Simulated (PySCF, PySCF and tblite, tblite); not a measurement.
# C₆H₆O₃: a path driven as rotation about a bond, and NMR exchange, part 2 of 2

PySCF and tblite. Atoms count from 0. Earlier steps stand in the parts before.

### 7 Shieldings, saddle of leg 1: PBE0/pcSseg-1

What the job is given:

```
{"job": {"kind": "nmr", "xc": "PBE0", "basis": "pcSseg-1", "pop": false}, "charge": 0, "multiplicity": 1}
C      2.211792    -0.603688     0.577651
O      1.625775    -0.029027    -0.588248
C      0.372932     0.430496    -0.505670
O      0.176319     1.692393    -0.904168
C     -1.149614     1.953200    -0.784550
C     -1.806709     0.878391    -0.296338
C     -0.823447    -0.147403    -0.115311
C     -1.076733    -1.512310     0.300837
O     -2.142214    -1.940717     0.668178
H      2.838497     0.146587     1.068139
H      1.459132    -0.960748     1.280224
H      2.833358    -1.433775     0.244830
H     -1.476880     2.927494    -1.085955
H     -2.851691     0.774967    -0.092552
H     -0.190518    -2.175860     0.232932
```

Log:

```text
coarse grid: 13496 points
cycle   1  E = -457.0305218776  dE =  1.925e+00  |g| = 9.838e-01  |ddm| = 3.743e+00
cycle   2  E = -456.4146860307  dE =  6.158e-01  |g| = 1.986e+00  |ddm| = 3.856e+00
cycle   3  E = -457.2104658843  dE = -7.958e-01  |g| = 2.644e-01  |ddm| = 3.206e+00
cycle   4  E = -457.2218919967  dE = -1.143e-02  |g| = 1.239e-01  |ddm| = 3.291e-01
cycle   5  E = -457.2244633505  dE = -2.571e-03  |g| = 2.259e-02  |ddm| = 1.023e-01
cycle   6  E = -457.2245595055  dE = -9.616e-05  |g| = 9.030e-03  |ddm| = 2.579e-02
cycle   7  E = -457.2245757764  dE = -1.627e-05  |g| = 3.388e-03  |ddm| = 1.049e-02
cycle   8  E = -457.2245779390  dE = -2.163e-06  |g| = 1.343e-03  |ddm| = 3.842e-03
final grid: 133104 points
cycle   9  E = -457.3097355356  dE = -1.835e-05  |g| = 1.643e-02  |ddm| = 3.524e-02
cycle  10  E = -457.3096262251  dE =  1.093e-04  |g| = 2.943e-02  |ddm| = 3.726e-02
cycle  11  E = -457.3097824232  dE = -1.562e-04  |g| = 3.544e-03  |ddm| = 2.755e-02
cycle  12  E = -457.3097848359  dE = -2.413e-06  |g| = 4.838e-04  |ddm| = 3.134e-03
cycle  13  E = -457.3097848756  dE = -3.971e-08  |g| = 1.800e-04  |ddm| = 5.663e-04
cycle  14  E = -457.3097848815  dE = -5.964e-09  |g| = 7.630e-05  |ddm| = 2.484e-04
cycle  15  E = -457.3097848829  dE = -1.415e-09  |g| = 2.104e-05  |ddm| = 9.706e-05
cycle  16  E = -457.3097848830  dE = -1.035e-10  |g| = 6.666e-06  |ddm| = 2.364e-05
converged SCF energy = -457.3097848830

GIAO shielding tensors (ppm)
atom      isotropic    diamagn.    paramagn.     s11        s22        s33       span
  0 C      116.800     245.844    -129.044     74.285     92.543    183.570    109.285
  1 O      248.030     397.627    -149.596    136.964    276.549    330.578    193.614
  2 C       10.366     251.742    -241.377    -51.772     17.120     65.749    117.522
  3 O       35.005     399.550    -364.545    -91.697     -5.852    202.564    294.262
  4 C       48.789     252.342    -203.553    -29.520     65.672    110.215    139.735
  5 C       69.628     250.329    -180.701    -22.784     68.196    163.472    186.256
  6 C       74.416     265.971    -191.555     28.213     51.334    143.701    115.488
  7 C        3.191     243.649    -240.457    -87.214     -5.586    102.374    189.588
  8 O     -307.729     396.020    -703.749   -931.437   -381.925    390.175   1321.612
  9 H       27.165      28.488      -1.323     22.893     25.300     33.302     10.409
 10 H       27.620      30.879      -3.259     23.840     26.709     32.312      8.472
 11 H       26.931      28.438      -1.507     23.976     24.204     32.614      8.638
 12 H       24.734      29.401      -4.667     21.584     25.581     27.037      5.453
 13 H       24.614      31.954      -7.340     22.268     25.290     26.285      4.017
 14 H       21.304      29.296      -7.991     17.994     22.002     23.917      5.923
```

It took 2 min on 1 thread of Intel Xeon at 2.50GHz, shared host; peak memory 0.83 GiB.

Key values: HOMO -6.79 eV, LUMO -1.30 eV; dipole 2.99 D.

The fields below are evaluated on a grid from the run's orbitals.

Frontier orbitals at PBE0/pcSseg-1, with the share of their density that lies nearest to each atom:

```csv
orbital,energy (eV),lies on
HOMO,-6.79,"C4 26 %; C2, C6 about 17 % each; O1 11 %"
LUMO,-1.30,C7 28 %; O8 24 %; C2 21 %
```

ELF in a plane through or near 9 of the atoms.

Ten even steps from ' ' (0.00) to '@' (1.00):
```
                                                        
                                                        
                                                        
                                                        
                            ::--::      ==++..          
                          ..##%%##::  **@@@@@@==        
            ..::    --++  ..####**++==@@@@@@@@##        
          ..--====--**##==--##**####++--@@@@##::        
        ==##%%##::++##**##::::==..====**==::            
      --@@@@@@@@----==::--**%%**--++==**==::            
      ::@@@@@@%%**++::  ..****..**##::==####--          
        ..==--::----      ==**..==##**@@@@@@@@--        
                    ::####++**%%--  ..**@@@@##..        
                  --@@@@@@::**==--..    ....            
                  ==@@%%**==##**%%%%++                  
                          --%%**%%%%++..                
                          ++%%%%##==::                  
                          ..----::                      
                                                        
                                                        
```
The map spans 11.5 Å across and 10.9 Å up, centred on the molecule. Atoms in the plane (x, y in Å): C0 (-2.3, 0.5), C2 (0.0, 0.7), O3 (0.9, 1.7), C4 (2.1, 1.2), C5 (2.0, -0.1), C6 (0.7, -0.5), C7 (0.1, -1.9), O8 (0.8, -2.9), H12 (2.9, 1.9).

log10 of the density (e/Å³) in the same plane.

Ten even steps from ' ' (-4.0) to '@' (1.7):
```
                                                        
                                                        
                                                        
                            ..::::..........            
            ............::--======----------::..        
        ..::::::----------==++****++++++++++==--..      
      ..::--========++++++++##%%%%##**####**++--::      
    ..::--==++++******##****##%%%%##@@####**++--::      
    ..--==++**##################**######**++==--..      
    ..--==**########******######**######**++==--..      
    ..--==++********++++++**##%%####%%##**++==--::      
      ::--======++++====++**##%%##**********==--::      
        ..::------==++++**######**++++++++++==--..      
          ....::::==++**####@@##**++====----::..        
              ..::--==++****##%%##**++--::....          
                ..::----==++##%%##**++--::              
                  ....::--==++****++==::..              
                        ::--======--::..                
                          ....::....                    
                                                        
```
The map spans 11.5 Å across and 10.9 Å up, centred on the molecule. Atoms in the plane (x, y in Å): C0 (-2.3, 0.5), C2 (0.0, 0.7), O3 (0.9, 1.7), C4 (2.1, 1.2), C5 (2.0, -0.1), C6 (0.7, -0.5), C7 (0.1, -1.9), O8 (0.8, -2.9), H12 (2.9, 1.9).

On the surface of density 0.002 e/bohr³ the electrostatic potential runs from -1.72 V near O8 to 1.31 V near H12.

### 8 Shieldings, end: PBE0/pcSseg-1

What the job is given:

```
{"job": {"kind": "nmr", "xc": "PBE0", "basis": "pcSseg-1", "pop": false}, "charge": 0, "multiplicity": 1}
C      2.186302    -0.698968     0.513208
O      1.709211     0.519024    -0.016621
C      0.400607     0.683540    -0.225824
O      0.101873     1.883664    -0.728200
C     -1.249059     1.933305    -0.896846
C     -1.814516     0.775458    -0.506246
C     -0.746781    -0.077040    -0.055212
C     -0.972426    -1.417244     0.441962
O     -2.061114    -1.934599     0.523333
H      3.265812    -0.575798     0.584306
H      1.774323    -0.887443     1.508098
H      1.957625    -1.537004    -0.150438
H     -1.646816     2.843085    -1.297041
H     -2.848387     0.501437    -0.512859
H     -0.070839    -1.973857     0.757799
```

Log:

```text
coarse grid: 13496 points
cycle   1  E = -457.0316865324  dE =  1.941e+00  |g| = 9.884e-01  |ddm| = 3.761e+00
cycle   2  E = -456.3879333455  dE =  6.438e-01  |g| = 2.015e+00  |ddm| = 3.949e+00
cycle   3  E = -457.2140678474  dE = -8.261e-01  |g| = 2.666e-01  |ddm| = 3.288e+00
cycle   4  E = -457.2254449503  dE = -1.138e-02  |g| = 1.303e-01  |ddm| = 3.327e-01
cycle   5  E = -457.2282803772  dE = -2.835e-03  |g| = 2.384e-02  |ddm| = 1.073e-01
cycle   6  E = -457.2283820922  dE = -1.017e-04  |g| = 1.071e-02  |ddm| = 2.806e-02
cycle   7  E = -457.2284059525  dE = -2.386e-05  |g| = 3.567e-03  |ddm| = 1.240e-02
cycle   8  E = -457.2284083637  dE = -2.411e-06  |g| = 1.368e-03  |ddm| = 4.036e-03
final grid: 133104 points
cycle   9  E = -457.3132055117  dE = -2.499e-05  |g| = 1.660e-02  |ddm| = 3.783e-02
cycle  10  E = -457.3130931446  dE =  1.124e-04  |g| = 2.981e-02  |ddm| = 3.746e-02
cycle  11  E = -457.3132534189  dE = -1.603e-04  |g| = 3.486e-03  |ddm| = 2.807e-02
cycle  12  E = -457.3132557722  dE = -2.353e-06  |g| = 5.323e-04  |ddm| = 3.168e-03
cycle  13  E = -457.3132558202  dE = -4.799e-08  |g| = 1.990e-04  |ddm| = 6.279e-04
cycle  14  E = -457.3132558276  dE = -7.493e-09  |g| = 8.007e-05  |ddm| = 2.724e-04
cycle  15  E = -457.3132558292  dE = -1.523e-09  |g| = 2.219e-05  |ddm| = 1.024e-04
cycle  16  E = -457.3132558293  dE = -1.197e-10  |g| = 6.981e-06  |ddm| = 2.428e-05
converged SCF energy = -457.3132558293

GIAO shielding tensors (ppm)
atom      isotropic    diamagn.    paramagn.     s11        s22        s33       span
  0 C      126.224     246.429    -120.205     99.628    104.184    174.861     75.233
  1 O      206.589     396.445    -189.855     66.713    270.963    282.091    215.378
  2 C       15.671     249.993    -234.323    -41.417     19.282     69.147    110.564
  3 O       48.154     399.215    -351.061    -62.110     15.153    191.420    253.530
  4 C       48.793     252.548    -203.755    -30.187     69.100    107.466    137.654
  5 C       68.458     250.118    -181.660    -25.349     70.260    160.464    185.813
  6 C       74.953     265.569    -190.615     24.612     63.215    137.032    112.420
  7 C        4.431     243.560    -239.129    -87.689     -2.484    103.466    191.154
  8 O     -295.947     397.390    -693.336   -888.491   -380.048    380.698   1269.189
  9 H       27.074      27.662      -0.588     22.852     25.690     32.680      9.828
 10 H       27.438      30.166      -2.729     24.441     25.084     32.787      8.347
 11 H       27.435      30.163      -2.728     24.432     25.087     32.787      8.354
 12 H       24.755      29.410      -4.655     21.628     25.616     27.021      5.393
 13 H       24.484      32.074      -7.590     21.926     25.135     26.390      4.464
 14 H       21.441      29.947      -8.506     17.673     22.333     24.317      6.644
```

It took 85 s on 1 thread of Intel Xeon at 2.50GHz, shared host; peak memory 0.83 GiB.

In short: HOMO -6.64 eV, LUMO -1.09 eV; dipole 2.93 D.

### 9 Kinetics and line shapes

What the job is given:

```
{"job": {"smiles": "COc1occc1C=O", "charge": 0, "mult": 1, "motion": "rotation", "what": "aryl ether", "atoms": [2, 1], "drives": [{"terms": [["t", [3, 2, 1, 0], 0.5], ["t", [6, 2, 1, 0], 0.5]], "by": 180, "n": 12}], "study": "path", "level": {"kind": "nmr", "xc": "PBE0", "basis": "pcSseg-1"}, "fields": [80, 90, 800], "first": 3, "seed": 663, "kind": "path"}, "charge": 0, "multiplicity": 1}
C      2.518013    -0.162749     0.399776
O      1.262418    -0.811753     0.276330
C      0.215520    -0.031266     0.034530
O      0.365849     1.290723    -0.081643
C     -0.875279     1.811403    -0.325318
C     -1.802229     0.832311    -0.363471
C     -1.107758    -0.399535    -0.128472
C     -1.646430    -1.739069    -0.069703
O     -2.806500    -2.038164    -0.214645
H      2.775454     0.364780    -0.521877
H      2.508484     0.548658     1.229155
H      3.240232    -0.952283     0.592761
H     -0.927486     2.873873    -0.444939
H     -2.854114     0.925899    -0.533089
H     -0.870588    -2.504838     0.128694
```

Log:

```text
stationary points (kcal/mol above the start)
  n  kind          group   xTB      DFT    lowest mode
  0  minimum      Cs       0.00     0.00      87.3
  1  saddle       C1       6.05     4.33    -106.7
  2  minimum      Cs       4.12     2.09      63.0

GFN2-xTB energies: T/K, barrier G, reaction G (kcal/mol), k forward, k back (1/s)
 150.00     5.81     4.26   2.15e+04    3.4e+10
 200.00     5.89     4.29   3.07e+06   1.51e+11
 250.00     5.99     4.34   6.05e+07   3.76e+11
 298.15     6.11     4.39   4.16e+08   6.85e+11
 350.00     6.25     4.44   1.84e+09   1.09e+12
 400.00     6.40     4.50   5.34e+09   1.54e+12
 500.00     6.73     4.62   2.39e+10    2.5e+12

PBE0/pcSseg-1 + D3(BJ) energies: T/K, barrier G, reaction G (kcal/mol), k forward, k back (1/s)
 150.00     4.09     2.23   6.83e+06    1.2e+10
 200.00     4.17     2.27   2.31e+08   6.92e+10
 250.00     4.27     2.31   1.92e+09   2.02e+11
 298.15     4.39     2.36   7.56e+09   4.06e+11
 350.00     4.53     2.42   2.17e+10   7.01e+11
 400.00     4.68     2.47   4.64e+10   1.04e+12
 500.00     5.01     2.59   1.34e+11   1.83e+12
```

Barriers by level (kcal/mol; entropies in cal/(mol K)). Zero-point and thermal terms come from xTB in every row. ΔG‡ leaves symmetry out; the rate counts equivalent paths (a factor of 2); effective ΔG‡, where given, is the barrier that would give that rate by Eyring's equation alone:

```csv
level,ΔE‡,with zero-point,ΔH‡,ΔS‡,ΔG‡ (298 K),ΔE of reaction,k at 298 K (1/s),effective ΔG‡
GFN2-xTB,6.05,5.74,5.34,-2.6,6.11,4.12,4.2e+08,5.69
PBE0/pcSseg-1 + D3(BJ),4.33,4.02,3.62,-2.6,4.39,2.09,7.6e+09,3.98
```

Sites that the driver pairs across this motion, and where their lines would merge (no couplings; faster rotations or exchange between molecules can average them sooner):

```csv
nucleus,sites: shielding (ppm),proton frequency (MHz),spread (Hz),coalescence (K),lines at 298 K
¹⁷O,O1: 232.0; O1 (end): 206.6,800,2760,not given,–
¹⁷O,O3: 59.5; O3 (end): 48.2,800,1234,not given,–
¹³C,C0: 130.1; C0 (end): 126.2,800,787,not given,–
¹³C,C6: 77.8; C6 (end): 75.0,800,580,not given,–
¹⁷O,O8: -290.7; O8 (end): -295.9,800,570,not given,–
¹³C,C4: 50.0; C4 (end): 48.8,800,251,not given,–
¹³C,C2: 14.5; C2 (end): 15.7,800,243,not given,–
¹³C,C7: 3.4; C7 (end): 4.4,800,204,not given,–
```

A dash: the driver gave no coalescence for this row (it judged the minor form too scarce).

Rows that set an atom against itself at the end compare its shielding in the two forms.

Lines of quadrupolar nuclei are broad, so their coalescence could hardly be seen.

### 10 Summary of results

The summary covers parts 1 to 2.

| quantity | value |
| --- | --- |
| barrier (PBE0/pcSseg-1 + D3(BJ)) | ΔE‡ 4.3, ΔG‡(298 K) 4.4 kcal/mol |
| barrier (GFN2-xTB) | ΔE‡ 6.0 kcal/mol |
| rate at 298 K | 7.6e+09 s⁻¹ |
| end of the path | 2.1 kcal/mol from the start |

In words: DFT puts the top 4.3 kcal/mol above the start (xTB: 6.0); the rate from the DFT barrier is 7.6e+09 s⁻¹ at 298 K. An error of 1.4 kcal/mol changes that rate tenfold.
